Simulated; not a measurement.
# PtSeO (2H monolayer (Janus) type, one sheet): testing the settings of optics runs

Does this optics input for PtSeO (2H monolayer (Janus) type, one sheet) end well? It is run as it stands.

Method: plane waves, PAW; settings as the input shows.

5 further runs of the same task are left out: 5 for a known fault of the program.

### 1 The starting structure

It takes space group P3m1 (No. 156, trigonal). Conventional cell: a = 3.907 Å, b = 3.907 Å, c = 29.706 Å, α = 90.00°, β = 90.00°, γ = 120.00°. Pt (site symmetry 3m) has 3 Se at 2.41 Å and 3 O at 2.45 Å as nearest neighbours. O (site symmetry 3m) has 1 Se at 1.81 Å and 3 Pt at 2.45 Å as nearest neighbours. Around Se (site symmetry 3m) lie 1 O at 1.81 Å and 3 Pt at 2.41 Å.

Coordinates:

```
CELL_PARAMETERS angstrom
3.90733 0.00000 0.00000
-1.95367 3.38385 0.00000
0.00000 0.00000 29.70598
ATOMIC_POSITIONS crystal
Pt 0.33333 0.66667 0.30178
O 0.66667 0.33333 0.33402
Se 0.66667 0.33333 0.27311
```

The cell was relaxed beforehand with r2SCAN; those runs aren't shown. The cell holds one sheet and vacuum, and is periodic in the plane alone; ε, where given, is a mean over the whole height of the cell, so ε₂ and ε₁ − 1 scale inversely with that height and aren't the sheet's own values. No run includes spin-orbit coupling, which matters for Pt.

For scale, an earlier run with the standard settings (PBE with spin-orbit coupling, 6×6×1, gaussian width 0.1 eV, scissors 0 eV) gave ε∞ 4.37 (xx, yy), 1.52 (zz); tallest peak of ε₂: 6.2 at 2.05 eV (complete to 9.1 eV).

### 2 Run 1

File input.yaml:

```yaml
crystal:
  lattice:
    - [3.9073339289, 0.0, 0.0]
    - [-1.9536669644, 3.3838504435, 0.0]
    - [0.0, 0.0, 29.7059848384]
  atoms:
    - { symbol: Pt, position: [0.3333333333, 0.6666666667, 0.3017785124] }
    - { symbol: O, position: [0.6666666667, 0.3333333333, 0.3340204386] }
    - { symbol: Se, position: [0.6666666667, 0.3333333333, 0.2731088044] }
  periodic: [true, true, false]
kpoints:
  mp_grid: { grid: [6, 6, 1] }
hamiltonian:
  xc: pbe
scf:
  occupations: { method: fixed }
output:
  optics:
    e_range: [12, 0]
    de: 0.1
    sigma: 0.4
    scissors: 1.0
    scheme: fermi_dirac
    bands: { spectra_wanted_up_to: 15 }
```

Log:

```text
Error: invalid value for `output.optics.e_range`: [12, 0] eV must be finite with min < max
```

Run time: 0.08 s. Hardware: 2 threads of AMD EPYC 7R13 (Zen 3), shared host; peak memory 0.09 GiB.

What is wrong: The program refused the input. The photon range runs backwards. Cure: put the lower energy first.

### 3 Summary

```tsv
run	settings	ended	fault	time
1	PBE, 6×6×1, fermi-dirac width 0.4 eV, scissors 1 eV	refused	the photon range runs backwards	0.08 s
```

**Reading.** 1 refused. No run passed without a fault or warning, so no result is quoted.
